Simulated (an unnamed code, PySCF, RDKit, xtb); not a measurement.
# CdSi2NH6Cl: which of the isomers drawn lies lowest?, part 2 of 2

Which of a sample of isomers of CdSi2NH6Cl is the most stable in the gas at 298.15 K, and what are its properties? The sample is small against all isomers, and the most stable one of this formula need not be in it. One structure proposed beforehand is put among the starts (marked given), to see whether the search confirms or beats it.

xtb, the unnamed code and PySCF; isolated molecules. Earlier steps stand in the parts before.

**12. c873 at CCSD(T)/def2-SVP**

input.yaml

```yaml
crystal:
  periodic: [false, false, false]
  atoms:
    - {symbol: Cd, position_ang: [-0.437492, 2.284776, -1.331256]}
    - {symbol: Cl, position_ang: [-1.084121, 0.037395, -2.250098]}
    - {symbol: N, position_ang: [0.027763, 0.545814, 0.170316]}
    - {symbol: Si, position_ang: [-1.397462, -0.095957, 0.998755]}
    - {symbol: Si, position_ang: [1.457748, -0.408148, -0.247495]}
    - {symbol: H, position_ang: [-1.088310, 0.010358, 2.461186]}
    - {symbol: H, position_ang: [-2.573416, 0.770692, 0.700135]}
    - {symbol: H, position_ang: [-1.683102, -1.521002, 0.668936]}
    - {symbol: H, position_ang: [2.178425, 0.251153, -1.374027]}
    - {symbol: H, position_ang: [1.148629, -1.830636, -0.567027]}
    - {symbol: H, position_ang: [2.333806, -0.363713, 0.967466]}
basis:
  gaussian:
    orbitals: def2-SVP
magnetization:
  spin_polarized: true
  initial_magnetization: 2
scf:
  omitted_lower_state_checks: [cluster_reference]
correlation:
  method: ccsd_t
  frozen_orbitals: {Cd: 0, Si: 5, H: 0, Cl: 5, "N": 1}
```

The run is started by

```
$ dft run input.yaml --threads 2 --pin off --max-ram 6090MiB --events-out events.jsonl --progress --plain --runs-dir runs
```

What it wrote (excerpt; [...] marks lines left out):

```text
Warning: RAYON_NUM_THREADS=2 ignored (pool sized by the plan → 2); use --threads N
Functional definition: HF
  name "HF"
[...]
1264 factors; integrals over basis functions are off by at most 1.2e-3 eV
[...]
mean field -34335.20206848 eV, -1261.7954027809 hartree, gradient 7.4e-6 eV, S^2 2.016939; 2 other end points of the search recorded, 0 dependent functions left out
16 core orbitals not correlated, not the lowest: weight in the atoms' cores, before any rotation towards them, 1.000 or more for the frozen orbitals, at most 0.000 for the correlated occupied ones
reference -34335.20206848 eV, -1261.7954027809 hartree; 24, 22 occupied and 89, 91 virtual orbitals, 1264 factors
second order -22.57510517 eV of doubles, -0.00000000 eV of singles
cycle   1  -23.24460876 eV  change   -6.7e-1 eV  update   1.3e-1
[...]
cycle  16  -24.09087949 eV  change    4.5e-6 eV  update   1.2e-5
perturbative correction -0.61890329 eV, -0.0227442766 hartree
Total energy: -34359.91185127 eV, -1262.7034705493 hartree
Checks for a lower state left out: cluster_reference
```

Wall time 2.7 min (2 threads of Arm Neoverse V2, shared host); peak memory 2.1 GiB.

**13. The ranking**

Energies in kcal/mol from c246ar; G adds the thermal terms to the CCSD(T)/def2-SVP + MP2/def2-TZVPP - MP2/def2-SVP energy. The columns left of the relaxed level are at the tight-binding geometries, except for labels with r, relaxed at the screening level.

| label | SMILES | spin | r2SCAN-D4/def2-SVP | PBE0-D4/def2-SVP | HF/def2-SVP | MP2/def2-SVP | CCSD(T)/def2-SVP + MP2/def2-TZVPP - MP2/def2-SVP | G | share at equilibrium | T1 |
| --- | --- | --- | --- | --- | --- | --- | --- | --- | --- | --- |
| c246ar | [SiH3][N]([SiH3])[Cd][Cl] | singlet | 0.0 | 0.0 | 0.0 | 0.0 | 0.0 | 0.0 | 100.0 % | 0.014 |
| c873 | [SiH3][N]([SiH3])[Cd][Cl] | triplet | 54.5 | 54.1 | 40.8 | 68.2 | 63.1 | 62.6 | < 0.1 % | 0.022 |

Lowest found: c246ar, `[SiH3][N]([SiH3])[Cd][Cl]`, a singlet. Bond lengths: Cd1–Cl2 2.274 Å, Cd1–N3 2.016 Å, N3–Si4 1.741 Å, N3–Si5 1.741 Å, Si4–H6 1.498 Å, Si4–H7 1.500 Å, Si4–H8 1.499 Å, Si5–H9 1.500 Å, Si5–H10 1.499 Å, Si5–H11 1.498 Å. Some angles: Cl2–Cd1–N3 179.8°, Cd1–N3–Si4 118.3°, Cd1–N3–Si5 118.3°, Si4–N3–Si5 123.4°, N3–Si4–H6 111.9°, N3–Si4–H7 108.4°, N3–Si4–H8 112.6°, N3–Si5–H9 108.4°, N3–Si5–H10 112.6°, N3–Si5–H11 111.9°.

```xyz
11

Cd   -0.7033    0.8539   -1.8622
Cl   -1.4480    1.7473   -3.8169
N    -0.0412    0.0691   -0.1278
Si   -1.1602   -0.0610    1.1995
Si    1.6093   -0.4785   -0.0467
H    -0.6510    0.6253    2.4299
H    -2.4506    0.5872    0.7956
H    -1.4543   -1.4833    1.5686
H     2.2882   -0.1274   -1.3367
H     1.7165   -1.9612    0.1422
H     2.3600    0.1716    1.0750
```

**14. Density, orbitals and dipole (PBE0/def2-SVPD)**

input.yaml

```yaml
crystal:
  periodic: [false, false, false]
  atoms:
    - symbol: Cd
      position_ang: [-0.703280, 0.853872, -1.862246]
    - symbol: Cl
      position_ang: [-1.447966, 1.747284, -3.816882]
    - symbol: "N"
      position_ang: [-0.041221, 0.069121, -0.127791]
    - symbol: Si
      position_ang: [-1.160183, -0.060994, 1.199470]
    - symbol: Si
      position_ang: [1.609291, -0.478469, -0.046653]
    - symbol: H
      position_ang: [-0.650961, 0.625304, 2.429950]
    - symbol: H
      position_ang: [-2.450630, 0.587238, 0.795647]
    - symbol: H
      position_ang: [-1.454337, -1.483298, 1.568624]
    - symbol: H
      position_ang: [2.288201, -0.127362, -1.336747]
    - symbol: H
      position_ang: [1.716467, -1.961235, 0.142204]
    - symbol: H
      position_ang: [2.360019, 0.171637, 1.075025]
basis:
  gaussian:
    orbitals: def2-SVPD
hamiltonian:
  xc: pbe0
output: {forces: true, orbitals: {seedname: orbitals}}
```

The run is started by

```
$ dft run input.yaml --threads 2 --pin off --max-ram 6090MiB --events-out events.jsonl --progress --plain --runs-dir runs
```

What it wrote (excerpt; [...] marks lines left out):

```text
Warning: RAYON_NUM_THREADS=2 ignored (pool sized by the plan → 2); use --threads N
[... 2 set-up lines as earlier in the session ...]
[...]
1707 factors; integrals over basis functions are off by at most 8.5e-4 eV
[...]
mean field -34409.44630036 eV, -1264.5238279777 hartree, gradient 1.7e-5 eV, S^2 0.000000; 0 other end points of the search recorded, 0 dependent functions left out
[...]
Atom 6 at    -2.450630     0.587238     0.795647 Å, force     0.008752    -0.005937     0.005709 eV/Å
Atom 7 at    -1.454337    -1.483298     1.568624 Å, force     0.018304     0.008452    -0.016103 eV/Å
Atom 8 at     2.288201    -0.127362    -1.336747 Å, force    -0.002792    -0.004203     0.010933 eV/Å
Atom 9 at     1.716467    -1.961235     0.142204 Å, force    -0.021326     0.014410     0.001700 eV/Å
Atom 10 at     2.360019     0.171637     1.075025 Å, force    -0.025232     0.001255    -0.005391 eV/Å
Dipole moment:     0.085411    -0.101117     0.223760 e Å
```

It took 7.2 s on 2 threads of Arm Neoverse V2, shared host; peak memory 0.57 GiB.

**15. Electronic excitations (TD-PBE0/def2-SVPD)**

An in-house driver calls PySCF's response routines at TD-PBE0/def2-SVPD; it has no typed input.

What it wrote:

```text
coarse grid: 47304 points
cycle   1  E = -1261.9502532431  dE = -1.160e+01  |g| = 2.575e+00  |ddm| = 1.088e+01
cycle   2  E = -1191.5061131987  dE =  7.044e+01  |g| = 8.926e+00  |ddm| = 7.443e+01
cycle   3  E = -1264.0846363519  dE = -7.258e+01  |g| = 1.171e+00  |ddm| = 7.457e+01
cycle   4  E = -1263.9854111824  dE =  9.923e-02  |g| = 1.476e+00  |ddm| = 3.115e+00
cycle   5  E = -1264.5216873416  dE = -5.363e-01  |g| = 9.064e-02  |ddm| = 1.683e+00
cycle   6  E = -1264.5231438405  dE = -1.456e-03  |g| = 5.734e-02  |ddm| = 3.391e-01
cycle   7  E = -1264.5239347090  dE = -7.909e-04  |g| = 1.768e-02  |ddm| = 1.072e-01
cycle   8  E = -1264.5240114826  dE = -7.677e-05  |g| = 4.746e-03  |ddm| = 3.048e-02
cycle   9  E = -1264.5240176636  dE = -6.181e-06  |g| = 1.680e-03  |ddm| = 1.020e-02
final grid: 93232 points
cycle  10  E = -1264.5239843713  dE =  7.451e-07  |g| = 2.620e-03  |ddm| = 7.016e-03
cycle  11  E = -1264.5239807381  dE =  3.633e-06  |g| = 4.751e-03  |ddm| = 8.460e-03
cycle  12  E = -1264.5239860314  dE = -5.293e-06  |g| = 5.095e-04  |ddm| = 5.164e-03
cycle  13  E = -1264.5239860950  dE = -6.359e-08  |g| = 4.516e-05  |ddm| = 6.946e-04
cycle  14  E = -1264.5239860956  dE = -6.053e-10  |g| = 7.654e-06  |ddm| = 8.452e-05
converged SCF energy = -1264.5239860956

Static polarisability (au): isotropic 105.546, principal 83.320 100.519 132.800

Singlet excitations
state   eV       nm        f      main configurations
  1   4.2445    292.1   0.00633   H->L 0.99
  2   5.5933    221.7   0.01067   H-1->L 0.98
  3   5.6409    219.8   0.01887   H-3->L 0.98
  4   5.7445    215.8   0.00020   H->L+1 0.99
  5   5.7519    215.6   0.01698   H-2->L 0.65, H->L+2 0.33
  6   6.1273    202.3   0.11003   H->L+2 0.64, H-2->L 0.31
  7   6.5132    190.4   0.00065   H-4->L 0.60, H-5->L 0.36
  8   6.5454    189.4   0.00065   H->L+3 0.94

Triplet excitations (Tamm-Dancoff, eV): 3.9189 5.2532 5.2888
```

The roots found:

| excited state | energy (eV) | strength |
| --- | --- | --- |
| 1 | 4.245 | 0.0063 |
| 2 | 5.593 | 0.0107 |
| 3 | 5.641 | 0.0189 |
| 4 | 5.745 | 0.0002 |
| 5 | 5.752 | 0.0170 |
| 6 | 6.127 | 0.1100 |
| 7 | 6.513 | 0.0006 |
| 8 | 6.545 | 0.0006 |

**16. The cation at the same geometry (PBE0/def2-SVPD)**

input.yaml

```yaml
crystal:
  periodic: [false, false, false]
  atoms:
    - {symbol: Cd, position_ang: [-0.703280, 0.853872, -1.862246]}
    - {symbol: Cl, position_ang: [-1.447966, 1.747284, -3.816882]}
    - {symbol: "N", position_ang: [-0.041221, 0.069121, -0.127791]}
    - {symbol: Si, position_ang: [-1.160183, -0.060994, 1.199470]}
    - {symbol: Si, position_ang: [1.609291, -0.478469, -0.046653]}
    - {symbol: H, position_ang: [-0.650961, 0.625304, 2.429950]}
    - {symbol: H, position_ang: [-2.450630, 0.587238, 0.795647]}
    - {symbol: H, position_ang: [-1.454337, -1.483298, 1.568624]}
    - {symbol: H, position_ang: [2.288201, -0.127362, -1.336747]}
    - {symbol: H, position_ang: [1.716467, -1.961235, 0.142204]}
    - {symbol: H, position_ang: [2.360019, 0.171637, 1.075025]}
basis:
  gaussian:
    orbitals: def2-SVPD
total_charge: 1
magnetization:
  spin_polarized: true
  initial_magnetization: 1
hamiltonian:
  xc: {name: PBE0}
```

The run is started by

```
$ dft run input.yaml --threads 2 --pin off --max-ram 6090MiB --events-out events.jsonl --progress --plain --runs-dir runs
```

What it wrote (excerpt; [...] marks lines left out):

```text
Warning: RAYON_NUM_THREADS=2 ignored (pool sized by the plan → 2); use --threads N
[... 2 set-up lines as earlier in the session ...]
[...]
1682 factors; their error is unknown
[...]
mean field -34400.27409321 eV, -1264.1867555821 hartree, gradient 3.5e-5 eV, S^2 0.758773; 1 other end points of the search recorded, 0 dependent functions left out
reference -34400.27413714 eV, -1264.1867571967 hartree; 39, 38 occupied and 138, 139 virtual orbitals, 1682 factors
Total energy: -34400.27413714 eV, -1264.1867571967 hartree
```

It took 13 s on 2 threads of Arm Neoverse V2, shared host; peak memory 0.78 GiB.

Difference from the parent: 9.17 eV.

**17. The anion at the same geometry (PBE0/def2-SVPD)**

input.yaml: that of step 16 with these lines changed.

```diff
@@ -5,3 +5,3 @@
     - {symbol: Cl, position_ang: [-1.447966, 1.747284, -3.816882]}
-    - {symbol: "N", position_ang: [-0.041221, 0.069121, -0.127791]}
+    - {symbol: N, position_ang: [-0.041221, 0.069121, -0.127791]}
     - {symbol: Si, position_ang: [-1.160183, -0.060994, 1.199470]}
@@ -17,3 +17,3 @@
     orbitals: def2-SVPD
-total_charge: 1
+total_charge: -1
 magnetization:
@@ -22,2 +22,4 @@
 hamiltonian:
-  xc: {name: PBE0}
+  xc: pbe0
+scf:
+  lower_state_search: off
```

The run is started by

```
$ dft run input.yaml --threads 2 --pin off --max-ram 6090MiB --events-out events.jsonl --progress --plain --runs-dir runs
```

What it wrote (excerpt; [...] marks lines left out):

```text
Warning: RAYON_NUM_THREADS=2 ignored (pool sized by the plan → 2); use --threads N
[... 2 set-up lines as earlier in the session ...]
[...]
1682 factors; their error is unknown
[...]
mean field -34409.93597288 eV, -1264.5418231110 hartree, gradient 7.2e-6 eV, S^2 0.751662; 0 other end points of the search recorded, 0 dependent functions left out
reference -34409.93601500 eV, -1264.5418246590 hartree; 40, 39 occupied and 137, 138 virtual orbitals, 1682 factors
Total energy: -34409.93601500 eV, -1264.5418246590 hartree
Checks for a lower state left out: stability, starts, cluster_reference, orbital_swaps, neighbouring_geometries, increment
```

It took 6.9 s on 2 threads of Arm Neoverse V2, shared host; peak memory 0.66 GiB.

Parent less the species with the added electron: 0.49 eV.

**18. The triplet at the same geometry (PBE0/def2-SVPD)**

input.yaml: that of step 17 with these lines changed.

```diff
@@ -5,3 +5,3 @@
     - {symbol: Cl, position_ang: [-1.447966, 1.747284, -3.816882]}
-    - {symbol: N, position_ang: [-0.041221, 0.069121, -0.127791]}
+    - {symbol: "N", position_ang: [-0.041221, 0.069121, -0.127791]}
     - {symbol: Si, position_ang: [-1.160183, -0.060994, 1.199470]}
@@ -17,9 +17,6 @@
     orbitals: def2-SVPD
-total_charge: -1
 magnetization:
   spin_polarized: true
-  initial_magnetization: 1
+  initial_magnetization: 2
 hamiltonian:
-  xc: pbe0
-scf:
-  lower_state_search: off
+  xc: {name: PBE0}
```

The run is started by

```
$ dft run input.yaml --threads 2 --pin off --max-ram 6090MiB --events-out events.jsonl --progress --plain --runs-dir runs
```

What it wrote (excerpt; [...] marks lines left out):

```text
Warning: RAYON_NUM_THREADS=2 ignored (pool sized by the plan → 2); use --threads N
[... 2 set-up lines as earlier in the session ...]
[...]
1682 factors; their error is unknown
[...]
mean field -34405.41641794 eV, -1264.3757325305 hartree, gradient 6.5e-5 eV, S^2 2.007090; 5 other end points of the search recorded, 0 dependent functions left out
reference -34405.41646238 eV, -1264.3757341636 hartree; 40, 38 occupied and 137, 139 virtual orbitals, 1682 factors
Total energy: -34405.41646238 eV, -1264.3757341636 hartree
```

Wall time 17 s (2 threads of Arm Neoverse V2, shared host); peak memory 0.82 GiB.

It lies 4.03 eV above the singlet.

**19. Outcome**

What follows sums up all 2 parts.

```
                                           quantity                                                                             value
                             lowest structure found                                                [SiH3][N]([SiH3])[Cd][Cl], singlet
                                      next finalist                     [SiH3][N]([SiH3])[Cd][Cl], triplet, 62.6 kcal/mol higher in G
          share at equilibrium, among the finalists                                                                           100.0 %
                                             funnel  7 starts, 3 minima at GFN2-xTB, 4 screening runs, 1 rescued, 3 relaxed, 2 ranked
                     dipole moment (PBE0/def2-SVPD)                                                                            1.25 D
                       HOMO energy (PBE0/def2-SVPD)                                                                          -7.54 eV
                       LUMO energy (PBE0/def2-SVPD)                                                                          -1.99 eV
                     HOMO–LUMO gap (PBE0/def2-SVPD)                                                                           5.55 eV
              lowest excitation (TD-PBE0/def2-SVPD)                                                               4.24 eV (f = 0.006)
       strongest of the states computed, same level                                                               6.13 eV (f = 0.110)
lowest triplet excitation, same level, Tamm-Dancoff                                                                           3.92 eV
                         vertical ionisation energy                                                                           9.17 eV
                         vertical electron affinity                                                                           0.49 eV
                      vertical triplet less singlet                                                                          +4.03 eV
```

`[SiH3][N]([SiH3])[Cd][Cl]` comes out lowest. Spin-orbit coupling, which matters for elements this heavy, is left out. The structure proposed beforehand is the winner. Lowest found is not proven lowest: the search is finite, and each finalist counts with one conformer. Only 1 drawn pattern was tried, so whole families of isomers are missing, and the result ranks this sample alone. The lowest isomer need not be the one that is made and kept in a bottle, which depends on barriers.
